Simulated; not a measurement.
# LuInRh: a Lu atom hops into a vacancy

Aim: the barrier for Lu1 to jump 4.13 Å into the empty Lu site beside it, in a 1×2×1 supercell of LuInRh with one Lu atom removed. The band relaxes its own ends first.

All numbers below are computed with an electronic-structure code (DFT PBE, plane waves, PAW, scalar-relativistic, no spin polarisation).

## 1. Starting point

The cell holds 23 atoms (In8Lu7Rh8): a = 6.953 Å, b = 8.322 Å, c = 8.543 Å, α = 90.00°, β = 90.00°, γ = 90.00°.

The empty site lies at (0.28, -3.13, 7.05) Å, and Lu1 starts at (0.28, 1.00, 7.05) Å. All atoms were shaken by about 0.02 Å to break the symmetry.

As a file:

```xyz
23
Lattice="6.9529 0.0000 0.0000 0.0000 8.3221 0.0000 0.0000 0.0000 8.5433" Properties=species:S:1:pos:R:3 pbc="T T T"
Lu    0.2782    1.0002    7.0543
Lu    3.2039    3.1254    2.8214
Lu    3.7561    1.0309    5.7401
Lu    6.6874    3.1254    1.5093
In    0.9988    1.0440    3.7702
In    2.4766    3.1408    8.0413
In    4.4787    1.0475    0.4851
In    5.9712    3.1193    4.7790
Rh    5.2092    1.0569    3.1448
Rh    5.2548    3.1021    7.3864
Rh    1.6849    1.0426    1.1521
Rh    1.7932    3.1512    5.4095
Lu    3.2118    7.2822    2.7977
Lu    3.7495    5.2237    5.7733
Lu    6.7012    7.3034    1.5139
In    0.9705    5.2288    3.7431
In    2.5165    7.2684    8.0397
In    4.4695    5.1916    0.4956
In    5.9784    7.3251    4.7578
Rh    5.1700    5.2078    3.1341
Rh    5.2210    7.2827    7.3896
Rh    1.6873    5.2005    1.1408
Rh    1.7620    7.2954    5.3961
```

## 2. Relaxing the ends and the band

crystal.atoms is the first end and neb.final_atoms the second, which differs in Lu1 alone.

input.yaml reads:

```yaml
crystal:
  lattice:
    - [6.952886, 0.0, 0.0]
    - [0.0, 8.32211, 0.0]
    - [0.0, 0.0, 8.543297]
  atoms:
    - { symbol: Lu, position: [0.0400139, 0.12018144, 0.82571715] }
    - { symbol: Lu, position: [0.46080503, 0.3755481, 0.33024917] }
    - { symbol: Lu, position: [0.5402259, 0.12386951, 0.67187799] }
    - { symbol: Lu, position: [0.96181701, 0.37554809, 0.17666905] }
    - { symbol: In, position: [0.14365678, 0.12544997, 0.4413038] }
    - { symbol: In, position: [0.35619062, 0.3774038, 0.94123767] }
    - { symbol: In, position: [0.64414561, 0.12587448, 0.05677589] }
    - { symbol: In, position: [0.8588026, 0.3748253, 0.55938302] }
    - { symbol: Rh, position: [0.74920788, 0.12699836, 0.3681026] }
    - { symbol: Rh, position: [0.75577225, 0.37275322, 0.86458041] }
    - { symbol: Rh, position: [0.24232856, 0.12528511, 0.13485878] }
    - { symbol: Rh, position: [0.25790729, 0.3786553, 0.63318223] }
    - { symbol: Lu, position: [0.46193718, 0.87503663, 0.32746797] }
    - { symbol: Lu, position: [0.53927557, 0.62768629, 0.6757706] }
    - { symbol: Lu, position: [0.96379989, 0.87758779, 0.17720343] }
    - { symbol: In, position: [0.13958173, 0.62830618, 0.43813334] }
    - { symbol: In, position: [0.36194167, 0.87338765, 0.94105621] }
    - { symbol: In, position: [0.64283266, 0.62383326, 0.05800962] }
    - { symbol: In, position: [0.85984917, 0.88019237, 0.55690043] }
    - { symbol: Rh, position: [0.74357068, 0.62577908, 0.36685347] }
    - { symbol: Rh, position: [0.75090723, 0.87510753, 0.86495339] }
    - { symbol: Rh, position: [0.24267105, 0.62489594, 0.13353729] }
    - { symbol: Rh, position: [0.25342649, 0.87662376, 0.63162244] }
kpoints:
  mp_grid: { grid: [2, 2, 2] }
magnetization:
  spin_polarized: false
scf:
  occupations: { method: cold, width: 0.15 }
hamiltonian:
  pseudopotentials: { kind: paw }
  xc: pbe
basis:
  ecutwfc: 420
neb:
  images: 3
  relax_end_points: true
  climbing: true
  f_tol: 0.05
  max_iterations: 40
  order_check: false
  final_atoms:
    - { symbol: Lu, position: [0.03956671, -0.37598432, 0.82529879] }
    - { symbol: Lu, position: [0.46080503, 0.3755481, 0.33024917] }
    - { symbol: Lu, position: [0.5402259, 0.12386951, 0.67187799] }
    - { symbol: Lu, position: [0.96181701, 0.37554809, 0.17666905] }
    - { symbol: In, position: [0.14365678, 0.12544997, 0.4413038] }
    - { symbol: In, position: [0.35619062, 0.3774038, 0.94123767] }
    - { symbol: In, position: [0.64414561, 0.12587448, 0.05677589] }
    - { symbol: In, position: [0.8588026, 0.3748253, 0.55938302] }
    - { symbol: Rh, position: [0.74920788, 0.12699836, 0.3681026] }
    - { symbol: Rh, position: [0.75577225, 0.37275322, 0.86458041] }
    - { symbol: Rh, position: [0.24232856, 0.12528511, 0.13485878] }
    - { symbol: Rh, position: [0.25790729, 0.3786553, 0.63318223] }
    - { symbol: Lu, position: [0.46193718, 0.87503663, 0.32746797] }
    - { symbol: Lu, position: [0.53927557, 0.62768629, 0.6757706] }
    - { symbol: Lu, position: [0.96379989, 0.87758779, 0.17720343] }
    - { symbol: In, position: [0.13958173, 0.62830618, 0.43813334] }
    - { symbol: In, position: [0.36194167, 0.87338765, 0.94105621] }
    - { symbol: In, position: [0.64283266, 0.62383326, 0.05800962] }
    - { symbol: In, position: [0.85984917, 0.88019237, 0.55690043] }
    - { symbol: Rh, position: [0.74357068, 0.62577908, 0.36685347] }
    - { symbol: Rh, position: [0.75090723, 0.87510753, 0.86495339] }
    - { symbol: Rh, position: [0.24267105, 0.62489594, 0.13353729] }
    - { symbol: Rh, position: [0.25342649, 0.87662376, 0.63162244] }
```

Started as:

```sh
> dft run input.yaml --threads 4 --pin off --max-ram 8192MiB --backend cpu --events-out ev --progress --plain --runs-dir out
```

The log of the run (excerpt; [...] marks lines left out):

```text
Warning: neb: disabling space-group detection — the band's intermediate images generally break the endpoint symmetry, so no spatial operation reduces the k-mesh or symmetrises the density, except that a semilocal band can use its path's symmetry ahead of convergence; time reversal is [...]
Warning: RAYON_NUM_THREADS=4 ignored (pool sized by the plan → 4); use --threads N
[...]
Pseudopotentials: kind: paw
Pseudopotential: Lu, paw, valence charge 25, recommended cutoff 420 eV (normal), Lu.paw
Pseudopotential: In, paw, valence charge 13, recommended cutoff 420 eV (normal), In.paw
Pseudopotential: Rh, paw, valence charge 17, recommended cutoff 420 eV (normal), Rh.paw
Functional definition: PBE
[...]
parallel-image band execution: 3 concurrent image workers
NEB image 0
Crystal: 23 atoms, lattice volume = 494.338 Å³
Basis set: ecut = 420 eV, 9657 PW (Γ), exchange–correlation on 96×120×120 points (8 copies of the dense FFT grid, shifted against one another)
Bands: 249, of which v1, the nominal top of the filled ones, is band 208 counted from 1 (207 counted from 0)
Symmetry: 1 space group operations
k-points: 8
[...]
SCF iter   1: F=—  HF=-199146.898709 eV  |F-HF|=—  |Δ(HF+E_count)|=         —  Δρ=3.68e-3  dr2=1.08e-1  ethr=1.77e-3  ⟨swp⟩=6.4  Hψ=8792  notcnv=0  defer=14
[...]
NSCF: frozen V_eff on 8 k-points
NEB image 4
[...]
NSCF: frozen V_eff on 8 k-points
NEB end point (image 0): max|allowed force component| = 5.418e-1 eV/Å (the criterion of neb.relax_end_points is 1.000e-2)
NEB end point (image 4): max|allowed force component| = 5.556e-1 eV/Å (the criterion of neb.relax_end_points is 1.000e-2)
NEB image 0, for its relaxation
[...]
NEB image 0, for its relaxation
[...]
NEB image 0, for its relaxation
[...]
SCF iter   2: F=—  HF=-199147.305675 eV  |F-HF|=—  |Δ(HF+E_count)|=   2.83e-2  S|Δr|=    0.00e0  Δρ=8.18e-3  dr2=4.87e-1  ethr=9.20e-5  ⟨swp⟩=3.0  Hψ=4173  notcnv=0  defer=250
```

## 3. The log goes on

The log, continued (excerpt; [...] marks lines left out):

```text
SCF iter   3: F=—  HF=-199147.204286 eV  |F-HF|=—  |Δ(HF+E_count)|=   1.01e-1  S|Δr|=    0.00e0  Δρ=1.50e-3  dr2=2.32e-2  ethr=9.20e-5  ⟨swp⟩=3.1  Hψ=3794  notcnv=0  defer=250
[...]
NEB image 0, for its relaxation
[...]
NEB image 0, for its relaxation
[...]
NEB image 0
[...]
NSCF: frozen V_eff on 8 k-points
NEB end point (image 0): relaxed in 37 SCF iterations, 0.327128 eV lower, largest move of an atom 0.224 Å; not tested for a saddle point
NEB image 4, for its relaxation
[...]
NEB image 4, for its relaxation
[...]
NEB image 4, for its relaxation
[...]
NEB image 4, for its relaxation
[...]
NEB image 4, for its relaxation
[...]
NEB image 4
[...]
SCF iter   2: F=-199147.205249 eV  HF=-199147.205249 eV  |F-HF|=4.38e-8  |Δ(HF+E_count)|=   5.58e-6  S|Δr|=    0.00e0  Δρ=2.35e-6  dr2=3.65e-8  ethr=3.16e-12  ⟨swp⟩=6.0  Hψ=9181  notcnv=0
[...]
NSCF: frozen V_eff on 8 k-points
NEB end point (image 4): relaxed in 37 SCF iterations, 0.314409 eV lower, largest move of an atom 0.232 Å; not tested for a saddle point
NEB image 1
```

## 4. The log goes on

Output, continued (excerpt; [...] marks lines left out):

```text
SCF iter   1: F=—  HF=-199144.215709 eV  |F-HF|=—  |Δ(HF+E_count)|=         —  Δρ=4.03e-3  dr2=1.45e-1  ethr=1.77e-3  ⟨swp⟩=6.4  Hψ=8787  notcnv=0  defer=13
[...]
NEB image 2
[...]
NEB image 3
[...]
SCF iter   9: F=-199144.191322 eV  HF=-199144.191322 eV  |F-HF|=1.09e-8  |Δ(HF+E_count)|=   7.39e-8  S|Δr|=    0.00e0  Δρ=2.81e-6  dr2=3.16e-8  ethr=2.41e-11  ⟨swp⟩=6.0  Hψ=10265  notcnv=0
[...]
NEB iter   1: max|band force component| = 7.931e0 eV/Å  barrier→ = 7.3689 eV  barrier← = 7.3689 eV  Δτ_max = 0.2000 Å  (49 SCF iters)
[...]
NEB iter   4: max|band force component| = 6.433e-1 eV/Å  barrier→ = 3.5240 eV  barrier← = 3.5240 eV  Δτ_max = 0.1933 Å  (28 SCF iters)
[...]
NEB iter   7: max|band force component| = 3.532e-1 eV/Å  barrier→ = 3.1864 eV  barrier← = 3.1864 eV  CI = image 2  Δτ_max = 0.1001 Å  (30 SCF iters)
[...]
    - { symbol: Lu, position: [0.46417657923003197, 0.8757702130764331, 0.29943936533597704] }
    - { symbol: Lu, position: [0.5444314528636185, 0.5873412536476689, 0.6976287492437976] }
    - { symbol: Lu, position: [0.9578379627055691, 0.8757728189593522, 0.17729942593536818] }
    - { symbol: In, position: [0.14830996787997983, 0.6494678570196327, 0.45401060362785256] }
    - { symbol: In, position: [0.3695016844635303, 0.8757700062736089, 0.9648628818727472] }
    - { symbol: In, position: [0.6536693448740167, 0.6070055592278414, 0.05590905162625975] }
    - { symbol: In, position: [0.7669694263336673, 0.8757716506556453, 0.5397278084045674] }
    - { symbol: Rh, position: [0.7501620055618542, 0.6123970032547865, 0.3632855410847591] }
    - { symbol: Rh, position: [0.7126954300159936, 0.8757721880507072, 0.8651642098657458] }
    - { symbol: Rh, position: [0.2447738279210664, 0.621881814762772, 0.14175898218711583] }
    - { symbol: Rh, position: [0.3740884632169816, 0.8757714038586732, 0.6188125697317093] }
```

It took 6.6 min on 4 threads of AMD EPYC 9R45 (Zen 5), shared host; peak memory 4.4 GiB.

## 5. What the band shows

The 3 inner images lie between the fixed ends 0 and 4. Energy is taken from image 0, and the path length is the program's own coordinate along the band.

| image | path (Å) | energy (eV) | Lu1 x y z (Å) | band force (eV/Å) |
| --- | --- | --- | --- | --- |
| 0 | 0.000 | 0.0000 | 0.24 1.05 7.04 | - |
| 1 | 1.502 | 0.9717 | 0.28 0.37 6.84 | 0.024 |
| 2* | 3.004 | 3.0731 | 0.34 -1.03 6.66 | 0.029 |
| 3 | 4.505 | 0.9718 | 0.28 -2.44 6.84 | 0.024 |
| 4 | 6.007 | 0.0000 | 0.24 -3.11 7.04 | - |

The star marks the climbing image.

image, energy (eV) and a bar:
```
        0      0.000 
        1      0.972 #########
        2      3.073 ##############################
        3      0.972 #########
        4      0.000
```

The top of the band by iteration:

| iteration | highest image above image 0 (eV) | largest band force (eV/Å) |
| --- | --- | --- |
| 1 | 7.3689 | 7.931 |
| 2 | 4.8019 | 3.681 |
| 3 | 3.8655 | 1.010 |
| 4 | 3.5240 | 0.643 |
| 5 | 3.3405 | 0.532 |
| 6 | 3.2553 | 0.303 |
| 7 | 3.1864 | 0.353 |
| 8 | 3.1358 | 0.152 |
| 9 | 3.0879 | 0.113 |
| 10 | 3.0875 | 0.169 |
| 11 | 3.0751 | 0.067 |
| 12 | 3.0731 | 0.029 |

Positions of all images (Å):

```xyz
23
Lattice="6.953 0.000 0.000 0.000 8.322 0.000 0.000 0.000 8.543" Properties=species:S:1:pos:R:3 pbc="T T T" image=0 dE=0.0000
Lu    0.241    1.046    7.042
Lu    3.250    3.141    2.790
Lu    3.763    1.046    5.809
Lu    6.711    3.182    1.459
In    1.003    1.046    3.674
In    2.344    3.248    7.982
In    4.420    1.046    0.517
In    5.995    3.147    4.846
Rh    5.215    1.046    3.116
Rh    5.181    3.067    7.438
Rh    1.661    1.046    1.036
Rh    1.822    3.047    5.328
Lu    3.250    7.273    2.790
Lu    3.748    5.207    5.768
Lu    6.711    7.232    1.459
In    1.014    5.207    3.885
In    2.344    7.166    7.982
In    4.515    5.207    0.470
In    5.996    7.267    4.846
Rh    5.226    5.207    3.151
Rh    5.181    7.347    7.438
Rh    1.818    5.207    1.322
Rh    1.823    7.367    5.328
23
Lattice="6.953 0.000 0.000 0.000 8.322 0.000 0.000 0.000 8.543" Properties=species:S:1:pos:R:3 pbc="T T T" image=1 dE=0.9717
Lu    0.279    0.370    6.845
Lu    3.165    3.140    2.767
Lu    3.800    1.324    5.954
Lu    6.708    3.122    1.740
In    1.031    0.862    3.739
In    1.711    3.240    7.856
In    4.486    1.170    0.483
In    6.078    3.120    4.848
Rh    5.197    1.105    3.114
Rh    5.663    3.062    7.503
Rh    1.668    1.020    1.049
Rh    1.774    3.064    5.215
Lu    3.265    7.284    2.571
Lu    3.772    4.929    5.897
Lu    6.667    7.232    1.475
In    1.021    5.401    3.950
In    2.456    7.120    8.087
In    4.532    5.039    0.461
In    5.522    7.256    4.743
Rh    5.219    5.127    3.124
Rh    5.044    7.287    7.430
Rh    1.751    5.139    1.304
Rh    2.422    7.351    5.319
23
Lattice="6.953 0.000 0.000 0.000 8.322 0.000 0.000 0.000 8.543" Properties=species:S:1:pos:R:3 pbc="T T T" image=2 dE=3.0731
Lu    0.342   -1.034    6.662
Lu    3.149    3.127    2.747
Lu    3.785    1.367    5.960
Lu    6.725    3.127    1.766
In    1.031    0.849    3.879
In    1.618    3.127    7.835
In    4.545    1.203    0.478
In    6.093    3.127    4.876
Rh    5.216    1.158    3.104
Rh    5.621    3.127    7.509
Rh    1.702    1.079    1.211
Rh    1.778    3.127    5.213
Lu    3.227    7.288    2.558
Lu    3.785    4.888    5.960
Lu    6.660    7.288    1.515
In    1.031    5.405    3.879
In    2.569    7.288    8.243
In    4.545    5.052    0.478
In    5.333    7.288    4.611
Rh    5.216    5.096    3.104
Rh    4.955    7.288    7.391
Rh    1.702    5.175    1.211
Rh    2.601    7.288    5.287
23
Lattice="6.953 0.000 0.000 0.000 8.322 0.000 0.000 0.000 8.543" Properties=species:S:1:pos:R:3 pbc="T T T" image=3 dE=0.9718
Lu    0.279   -2.438    6.844
Lu    3.165    3.115    2.767
Lu    3.772    1.325    5.897
Lu    6.708    3.133    1.740
In    1.020    0.853    3.949
In    1.711    3.014    7.856
In    4.532    1.216    0.461
In    6.078    3.134    4.848
Rh    5.219    1.128    3.124
Rh    5.663    3.193    7.503
Rh    1.751    1.116    1.304
Rh    1.774    3.191    5.215
Lu    3.265    7.293    2.571
Lu    3.800    4.930    5.954
Lu    6.666    7.345    1.475
In    1.031    5.392    3.739
In    2.456    7.456    8.087
In    4.486    5.084    0.483
In    5.522    7.321    4.743
Rh    5.197    5.149    3.114
Rh    5.044    7.289    7.430
Rh    1.668    5.235    1.049
Rh    2.422    7.226    5.319
23
Lattice="6.953 0.000 0.000 0.000 8.322 0.000 0.000 0.000 8.543" Properties=species:S:1:pos:R:3 pbc="T T T" image=4 dE=0.0000
Lu    0.243   -3.113    7.043
Lu    3.249    3.113    2.789
Lu    3.749    1.047    5.768
Lu    6.711    3.073    1.459
In    1.014    1.047    3.885
In    2.344    3.006    7.982
In    4.515    1.047    0.470
In    5.995    3.109    4.845
Rh    5.227    1.047    3.149
Rh    5.182    3.188    7.438
Rh    1.817    1.048    1.322
Rh    1.822    3.205    5.328
Lu    3.249    7.304    2.789
Lu    3.760    5.208    5.810
Lu    6.711    7.344    1.459
In    1.003    5.208    3.675
In    2.344    7.412    7.982
In    4.420    5.208    0.517
In    5.995    7.308    4.845
Rh    5.214    5.209    3.117
Rh    5.181    7.229    7.438
Rh    1.662    5.209    1.037
Rh    1.822    7.211    5.328
```

## 6. Results

| quantity | value |
| --- | --- |
| relaxation of the ends | 0.327 eV lower, moves up to 0.22 Å; 0.314 eV lower, moves up to 0.23 Å |
| barrier forwards | 3.07 eV |
| barrier backwards | 3.07 eV |
| second end relative to first | 0.000 eV |
| highest image | 2 of 0 to 4, climbing |
| band iterations | 12 |

What this shows: The top lies 3.07 eV above the first end, or 119 kT at room temperature, which at an assumed attempt frequency of 10^13 s⁻¹ means a rate near 10^-39 s⁻¹. Both ends agree in energy to 1 meV. The input switches the test of curvatures off, so the top was not shown to be a first-order saddle. In 23 atoms the vacancy feels its images, and neither cell size nor mesh was tested. The k-mesh is coarse.
